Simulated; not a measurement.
# NaMgF3: one candidate structure, part 3 of 3

Aim: relax NaMgF3 from this start, hexagonal perovskite (2H) type (P6_3/mmc, No. 194), and see where it ends.

DFT PBE, scalar-relativistic, plane waves, PAW.

## (4) Full relaxation

File input.yaml:

```yaml
crystal:
  lattice:
    - [5.522263691, 0.0, 0.0]
    - [-2.7611318455, 4.7824206428, 0.0]
    - [0.0, 0.0, 5.2264764512]
  atoms:
    - { symbol: Na, position: [0.3333333333, 0.6666666667, 0.75] }
    - { symbol: Na, position: [0.6666666667, 0.3333333333, 0.25] }
    - { symbol: Mg, position: [0.0, 0.0, 0.5] }
    - { symbol: Mg, position: [0.0, 0.0, 0.0] }
    - { symbol: F, position: [0.1569686572, 0.3139373143, 0.25] }
    - { symbol: F, position: [0.8430313428, 0.1569686572, 0.75] }
    - { symbol: F, position: [0.8430313428, 0.6860626857, 0.75] }
    - { symbol: F, position: [0.1569686572, 0.8430313428, 0.25] }
    - { symbol: F, position: [0.6860626857, 0.8430313428, 0.25] }
    - { symbol: F, position: [0.3139373143, 0.1569686572, 0.75] }
basis:
  ecutwfc: 420
kpoints:
  mp_grid: { grid: [6, 6, 6] }
hamiltonian:
  xc: pbe
scf:
  occupations: { method: gaussian, width: 0.02 }
output:
  forces: true
  stress: true
  eigenvalues: true
relax:
  adjacent_minimum: "off"
  f_tol: 0.01
  max_steps: 80
  cell: { stress_tol: 0.05 }
```

Launch:

```bash
$ dft run input.yaml --threads 1 --pin off --max-ram 2560MiB --backend cpu --events-out ev --progress --plain --runs-dir out
```

Standard output:

```text
Warning: RAYON_NUM_THREADS=1 ignored (pool sized by the plan → 1); use --threads N
Engine: dft, aarch64-unknown-linux-gnu
Pseudopotentials: kind: paw
Pseudopotential: Na, paw, valence charge 9, recommended cutoff 420 eV (normal), Na.paw
Pseudopotential: Mg, paw, valence charge 10, recommended cutoff 420 eV (normal), Mg.paw
Pseudopotential: F, paw, valence charge 7, recommended cutoff 420 eV (normal), F.paw
Functional definition: PBE
  parameter kappa = 0.804
  parameter beta = 0.06672455060314922
  exchange = pbe_x(kappa = kappa, mu = beta*pi^2/3)
  correlation = pbe_c(beta = beta)
Crystal: 10 atoms, lattice volume = 138.030 Å³
Basis set: ecut = 420 eV, 2687 PW (Γ), exchange–correlation on 80×80×72 points (8 copies of the dense FFT grid, shifted against one another)
Bands: 50, of which v1, the nominal top of the filled ones, is band 40 counted from 1 (39 counted from 0)
Symmetry: 24 space group operations
Space group: P63/mmc (ITA 194), of the structure as read, at distance tolerance 5.2e-5 Å
k-points: 28 of 216
Non-local potential: Na, projectors of the file, l = 0: 3, l = 1: 2, l = 2: 1
Non-local potential: Mg, projectors of the file, l = 0: 3, l = 1: 2, l = 2: 1
Non-local potential: F, projectors of the file, l = 0: 2, l = 1: 2, l = 2: 1
PAW form: soft (Blöchl's): semilocal exchange-correlation on the pseudo side does not see the compensation charge
PAW one-centre angular grid: Na, 110 points (default); XC on 64 Gauss nodes
PAW one-centre angular grid: Mg, 110 points (default); XC on 64 Gauss nodes
PAW one-centre angular grid: F, 110 points (default); XC on 64 Gauss nodes
Initial density: superposition of atomic densities (neutral atoms: chi_scale 0, normalization atom), corrected by the library's trained network
Initial wavefunctions: pseudopotential atomic-orbital guess
Functional: x = pbe(κ = 0.804, μ = 0.2195149727645171), c = pbe(β = 0.06672455060314922)
SCF iter   1: F=—  HF=-11684.240711 eV  |F-HF|=—  |Δ(HF+E_count)|=         —  Δρ=9.64e-4  dr2=1.44e-3  ethr=1.77e-3  ⟨swp⟩=6.7  Hψ=5846  notcnv=0  defer=2
preconditioner: auto → Resta (q_TF=auto, 2.491 Å⁻¹)  ε∞=2.5  [insulator: Δε(μ)=5.534 eV  Ē_g=20.269 eV  σ=0.020 eV  W_gap=1.00  n_scr=28 (ndim 8)  ℏωp=24.5 eV  f_vac=0.218  D(μ)=0.00/eV (n_scr^D=0)  ε∞_Penn≈2.5]
SCF iter   2: F=—  HF=-11684.240140 eV  |F-HF|=—  |Δ(HF+E_count)|=   5.71e-4  Δρ=4.82e-4  dr2=4.40e-4  ethr=1.80e-6  ⟨swp⟩=2.6  Hψ=2854  notcnv=0  defer=102
SCF iter   3: F=—  HF=-11684.240371 eV  |F-HF|=—  |Δ(HF+E_count)|=   2.30e-4  Δρ=1.63e-4  dr2=4.04e-5  ethr=5.50e-7  ⟨swp⟩=2.0  Hψ=2583  notcnv=0  defer=102
SCF iter   4: F=—  HF=-11684.240494 eV  |F-HF|=—  |Δ(HF+E_count)|=   1.23e-4  Δρ=5.08e-5  dr2=3.50e-6  ethr=5.05e-8  ⟨swp⟩=2.0  Hψ=2301  notcnv=0  defer=102
SCF iter   5: F=—  HF=-11684.240495 eV  |F-HF|=—  |Δ(HF+E_count)|=   1.36e-6  Δρ=3.49e-5  dr2=9.45e-7  ethr=4.38e-9  ⟨swp⟩=2.0  Hψ=1928  notcnv=0  defer=102
SCF iter   6: F=-11684.240495 eV  HF=-11684.240495 eV  |F-HF|=3.72e-8  |Δ(HF+E_count)|=   6.71e-8  Δρ=6.90e-6  dr2=3.30e-8  ethr=1.25e-10  ⟨swp⟩=8.9  Hψ=6780  notcnv=0
SCF 1 converged in 6 iterations: F = -11684.240495 eV  dr2 = 3.30e-8
relax step   1: F+E_penalty+E_count = -11684.24049503 eV  Δ(F+E_penalty+E_count) = +0.000e0 eV  max|allowed force component| = 3.070e-3 eV/Å  Δτ_max = 0.0000 Å  P = +0.060 GPa  Ω = 138.030 Å³  (6 SCF iters, dr2 threshold 1.00e-7 eV, accepted)
Crystal: 10 atoms, lattice volume = 138.205 Å³
Initial density: handed on by an earlier stage of this run
Initial wavefunctions: those handed on with the density
iter 1 solved again at ethr=2.74e-8 eV; its pass at ethr=3.10e-3 eV (dr2=2.19e-5 eV) is discarded
SCF iter   1: F=—  HF=-11684.239852 eV  |F-HF|=—  |Δ(HF+E_count)|=         —  Δρ=1.47e-4  dr2=2.90e-5  ethr=2.74e-8  ⟨swp⟩=2.0  Hψ=5420  notcnv=0
preconditioner: auto → Resta (q_TF=auto, 2.491 Å⁻¹)  ε∞=2.5  [insulator: Δε(μ)=5.546 eV  Ē_g=20.259 eV  σ=0.020 eV  W_gap=1.00  n_scr=28 (ndim 8)  ℏωp=24.5 eV  f_vac=0.219  D(μ)=0.00/eV (n_scr^D=0)  ε∞_Penn≈2.5]
SCF iter   2: F=—  HF=-11684.239966 eV  |F-HF|=—  |Δ(HF+E_count)|=   1.14e-4  Δρ=7.07e-5  dr2=5.58e-6  ethr=2.74e-8  ⟨swp⟩=2.0  Hψ=1991  notcnv=0
SCF iter   3: F=—  HF=-11684.239960 eV  |F-HF|=—  |Δ(HF+E_count)|=   6.32e-6  Δρ=2.66e-5  dr2=8.61e-7  ethr=6.98e-9  ⟨swp⟩=2.0  Hψ=1904  notcnv=0
SCF iter   4: F=—  HF=-11684.239960 eV  |F-HF|=—  |Δ(HF+E_count)|=   2.28e-7  Δρ=6.90e-6  dr2=6.65e-8  ethr=1.08e-9  ⟨swp⟩=2.0  Hψ=1905  notcnv=0
SCF iter   5: F=-11684.239960 eV  HF=-11684.239960 eV  |F-HF|=1.56e-9  |Δ(HF+E_count)|=  2.75e-10  Δρ=1.92e-6  dr2=3.33e-9  ethr=1.62e-11  ⟨swp⟩=4.8  Hψ=4760  notcnv=0
SCF 2 converged in 5 iterations: F = -11684.239960 eV  dr2 = 3.33e-9
relax step   2: F+E_penalty+E_count = -11684.23995994 eV  Δ(F+E_penalty+E_count) = +5.351e-4 eV  max|allowed force component| = 5.510e-3 eV/Å  Δτ_max = 0.0008 Å  P = +0.023 GPa  Ω = 138.205 Å³  energy of the carried Pulay correction = -5.557e-4 eV  (5 SCF iters, dr2 threshold 1.30e-8 eV, accepted)
Initial wavefunctions: pseudopotential atomic-orbital guess (no wavefunctions were taken with the density)
iter 1 solved again at ethr=2.64e-8 eV; its pass at ethr=3.10e-3 eV (dr2=2.11e-5 eV) is discarded
SCF iter   1: F=—  HF=-11684.240492 eV  |F-HF|=—  |Δ(HF+E_count)|=         —  Δρ=1.56e-5  dr2=5.48e-8  ethr=2.64e-8  ⟨swp⟩=3.2  Hψ=9955  notcnv=0
preconditioner: auto → Resta (q_TF=auto, 2.491 Å⁻¹)  ε∞=2.5  [insulator: Δε(μ)=5.544 eV  Ē_g=20.258 eV  σ=0.020 eV  W_gap=1.00  n_scr=28 (ndim 8)  ℏωp=24.5 eV  f_vac=0.219  D(μ)=0.00/eV (n_scr^D=0)  ε∞_Penn≈2.5]
SCF iter   2: F=—  HF=-11684.240611 eV  |F-HF|=—  |Δ(HF+E_count)|=   1.20e-4  Δρ=6.83e-6  dr2=1.76e-8  ethr=6.85e-11  ⟨swp⟩=3.0  Hψ=2749  notcnv=0
SCF iter   3: F=—  HF=-11684.240611 eV  |F-HF|=—  |Δ(HF+E_count)|=   8.43e-9  Δρ=3.33e-6  dr2=2.58e-9  ethr=2.20e-11  ⟨swp⟩=2.4  Hψ=1959  notcnv=0
SCF iter   4: F=-11684.240611 eV  HF=-11684.240611 eV  |F-HF|=2.36e-11  |Δ(HF+E_count)|=   3.39e-9  Δρ=1.99e-7  dr2=3.45e-11  ethr=1.00e-12  ⟨swp⟩=3.8  Hψ=5892  notcnv=0
SCF 3 converged in 4 iterations: F = -11684.240611 eV  dr2 = 3.45e-11
relax step   3: F+E_penalty+E_count = -11684.24061138 eV  Δ(F+E_penalty+E_count) = -6.514e-4 eV  max|allowed force component| = 5.469e-3 eV/Å  Δτ_max = 0.0000 Å  P = +0.032 GPa  Ω = 138.205 Å³  stress off target by 4.34e-2 GPa  SCF on the basis re-selected at this cell (its energy is not comparable with the rows above)  (4 SCF iters)
basis re-selected at this cell: Δ(F+E_penalty+E_count) = -6.514e-4 eV, ΔP = +0.009 GPa vs the last step (what re-selecting the basis moved, of the pressure what is left beyond the Pulay correction that the steps carried, after the strain that the cell walked since its last selection, with what the two solves' SCF thresholds leave and, on support functions, any second-order correction that the steps lacked; it is no measure of the basis error at this ecutwfc). This SCF's stress stands 4.34e-2 GPa from its target on what of the cell is left free (relax.cell.stress_tol is 5.00e-2 GPa) and its largest allowed force component is 5.47e-3 eV/Å (relax.f_tol is 1.00e-2 eV/Å): within both
SCF converged after 4 iterations
Free energy (F): -11684.240611 eV
Harris-Foulkes:  -11684.240611 eV  (|F-HF|=2.36e-11)
Internal energy: -11684.240611 eV  (E = F + TS)
E sigma→0 (E₀):  -11684.240611 eV
Fermi energy:    3.317214 eV
--- Per-component energies (eV) ---
  E_band       = -1414.813209
  E_kinetic    = 1641.350470
  E_local      = -9980.065051  (includes V_loc(G=0)·N_el)
  E_nonlocal   = 859.434020
  E_hartree    = 3695.089265
  E_xc         = -620.267559
  E_vxc        = -795.718553  (∫ρ·V_xc dr)
  E_paw        = -2313.437848  (= ΣΔE_a)
  E_vpaw       = -530.004802  (= ΣTr[D̂ρ^β])
  E_aug_tail   = 0.012110  (compensation charges beyond the density's cutoff)
  E_ewald      = -4966.356019
  E_smearing   = -0.000000  (= −TS)
  E_closure    = -0.000000  (closes the sum)
  Σ components = -11684.240611   (vs F -11684.240611, Δ=0.00e0)
--- Forces (eV/Å), atoms counted from 1 ---
  atom   1  Na    -0.00000000     0.00000000     0.00000000
  atom   2  Na     0.00000000    -0.00000000     0.00000000
  atom   3  Mg     0.00000000     0.00000000     0.00000000
  atom   4  Mg     0.00000000     0.00000000     0.00000000
  atom   5  F     -0.00000000     0.00546866     0.00000000
  atom   6  F     -0.00473600     0.00273433    -0.00000000
  atom   7  F      0.00000000    -0.00546866     0.00000000
  atom   8  F      0.00473600    -0.00273433     0.00000000
  atom   9  F     -0.00473600    -0.00273433    -0.00000000
  atom  10  F      0.00473600     0.00273433     0.00000000
  max |Σ_I F_I| component: 8.67e-19 eV/Å
--- Stress (GPa, compression-positive) ---
        0.026883       0.000000      -0.000000
        0.000000       0.026883       0.000000
       -0.000000       0.000000       0.043394
  P = ⅓ Tr σ = 0.0324 GPa (0.324 kbar)
--- Band table (eV; the first three rows and the last of 28) ---
  k-point 0: bands = ["-70.4178", "-70.4022", "-48.0930", "-48.0927", "-37.2783", "-37.1836", "-37.1836", "-37.1574", "-37.1574", "-37.1156", "-20.0113", "-20.0052", "-19.9955", "-19.9955", "-19.9925", "-19.9925", "-19.6045", "-19.2157", "-18.9525", "-18.9525", "-18.8838", "-18.8838", "-2.5034", "-2.2835", "-1.9955", "-1.3345", "-1.3345", "-1.0576", "-1.0576", "-1.0534", "-1.0534", "-0.3369", "-0.3369", "-0.1963", "0.2426", "0.3634", "0.3634", "0.4057", "0.4057", "0.5452", "6.0892", "10.4434", "11.6818", "12.5144", "12.5144", "12.7121", "12.7121", "13.6391", "14.0696", "14.3015"]
  k-point 1: bands = ["-70.4168", "-70.4033", "-48.0930", "-48.0927", "-37.2675", "-37.1818", "-37.1818", "-37.1592", "-37.1592", "-37.1267", "-20.0122", "-20.0078", "-19.9951", "-19.9951", "-19.9925", "-19.9925", "-19.5769", "-19.2411", "-18.9482", "-18.9482", "-18.8886", "-18.8886", "-2.4773", "-2.2568", "-1.9401", "-1.4327", "-1.4327", "-1.1461", "-1.1461", "-0.8886", "-0.8886", "-0.3702", "-0.3111", "-0.3111", "0.2621", "0.3698", "0.3698", "0.4126", "0.4126", "0.5241", "6.3558", "9.9379", "11.8560", "12.6171", "12.6171", "12.7467", "12.7467", "13.6742", "13.9527", "14.1032"]
  k-point 2: bands = ["-70.4139", "-70.4061", "-48.0929", "-48.0927", "-37.2380", "-37.1771", "-37.1771", "-37.1640", "-37.1640", "-37.1566", "-20.0140", "-20.0124", "-19.9942", "-19.9942", "-19.9926", "-19.9926", "-19.5036", "-19.3107", "-18.9360", "-18.9360", "-18.9017", "-18.9017", "-2.4088", "-2.2603", "-1.7020", "-1.5047", "-1.5047", "-1.3247", "-1.3247", "-0.7939", "-0.6272", "-0.6272", "-0.3131", "-0.3131", "0.3162", "0.3877", "0.3877", "0.4203", "0.4203", "0.4677", "7.0531", "8.9978", "12.0639", "12.8505", "12.8505", "12.8800", "12.8800", "12.9783", "13.7935", "13.7935"]
  k-point 27: bands = ["-70.4100", "-70.4100", "-48.0928", "-48.0928", "-37.1974", "-37.1974", "-37.1705", "-37.1705", "-37.1705", "-37.1705", "-20.0211", "-20.0211", "-20.0179", "-20.0179", "-19.9992", "-19.9992", "-19.2927", "-19.2927", "-18.9971", "-18.9971", "-18.9210", "-18.9210", "-1.8663", "-1.8663", "-1.5379", "-1.5379", "-1.2705", "-1.2705", "-0.9861", "-0.9861", "-0.6743", "-0.6743", "-0.3728", "-0.3728", "0.0252", "0.0252", "0.0375", "0.0375", "0.0911", "0.0911", "9.6403", "9.6403", "10.1872", "10.1872", "10.9794", "10.9794", "14.7475", "14.7475", "14.9734", "14.9734"]
--- Relaxed structure (2 steps of the walk, 2 accepted, 1 SCFs on fresh bases) ---
  F+E_penalty+E_count = -11684.24061138 eV   max|allowed force component| = 5.469e-3 eV/Å   (the final SCF, on the basis selected at the relaxed cell)
  cell:  # Å, volume = 138.2048 Å³
    - [5.525107080921999, 0.0, 4.28737777096158e-36]
    - [-2.7625535404609995, 4.784883090707736, -2.14368888548079e-36]
    - [4.057734329828241e-36, 0.0, 5.227706462154912]
  atoms:
    - { symbol: Na, position: [0.3333333333333333, 0.6666666666666667, 0.75] }
    - { symbol: Na, position: [0.6666666666666669, 0.3333333333333333, 0.25] }
    - { symbol: Mg, position: [7.327244441419937e-21, 6.801171959544244e-21, 0.5] }
    - { symbol: Mg, position: [7.327244441419934e-21, 6.801171959544244e-21, -5.659799424266695e-73] }
    - { symbol: F, position: [0.15688093242161108, 0.31376186484322216, 0.25] }
    - { symbol: F, position: [0.8431190675783892, 0.15688093242161108, 0.75] }
    - { symbol: F, position: [0.8431190675783891, 0.6862381351567778, 0.75] }
    - { symbol: F, position: [0.1568809324216111, 0.8431190675783892, 0.25] }
    - { symbol: F, position: [0.6862381351567779, 0.8431190675783892, 0.25] }
    - { symbol: F, position: [0.3137618648432222, 0.15688093242161108, 0.75] }
```

Run time: 24 s. Hardware: 1 thread of Arm Neoverse V2, shared host; peak memory 0.45 GiB.

Step by step:

| step | E - E(step 1) (eV/cell) | largest force component (eV/Å) | pressure (GPa) | volume (Å³) |
| --- | --- | --- | --- | --- |
| 1 | 0.0000 | 0.0031 | 0.06 | 138.03 |
| 2 | 0.0005 | 0.0055 | 0.02 | 138.20 |
| 3 | -0.0001 | 0.0055 | 0.03 | 138.20 |

Step 1 is the start. Step 3 repeats the geometry before it on a plane-wave basis chosen anew for that cell, so its energy need not be comparable with the rows above.

|  | before | after | change |
| --- | --- | --- | --- |
| a (Å) | 5.522 | 5.525 | +0.1 % |
| b (Å) | 5.522 | 5.525 | +0.1 % |
| c (Å) | 5.226 | 5.228 | 0.0 % |
| volume (Å³/atom) | 13.80 | 13.82 | +0.1 % |
| shortest distance (Å) | 1.990 | 1.990 | 0.0 % |
| space group (0.01 Å) | P6_3/mmc | P6_3/mmc | same |

Forces and stress were held to the start's 24 operations: a distortion of lower symmetry was not tested.

## (5) Results

The summary covers parts 1 to 3. Changes of volume or cell count from the first structure of part 1.

Formation energies count from the elements, computed with the same settings in runs not shown here.

```
                          quantity                                                                       value
                              cell  a = 5.525 Å, b = 5.525 Å, c = 5.228 Å, α = 90.00°, β = 90.00°, γ = 120.00°
                       space group                                                          P6_3/mmc (No. 194)
                            volume                                                               13.82 Å³/atom
                   gap on the mesh                                                                     5.54 eV
formation energy from the elements                                                              -3.025 eV/atom
```

In words: The space group stayed P6_3/mmc, and from the first guess the volume went from 11.11 to 13.82 Å³/atom. With -3.02 eV/atom it lies under the elements, which doesn't yet make it stable against other compounds of them.

These are semilocal Kohn-Sham gaps, which aren't the measured quantity. Such gaps usually fall short of the measured ones.
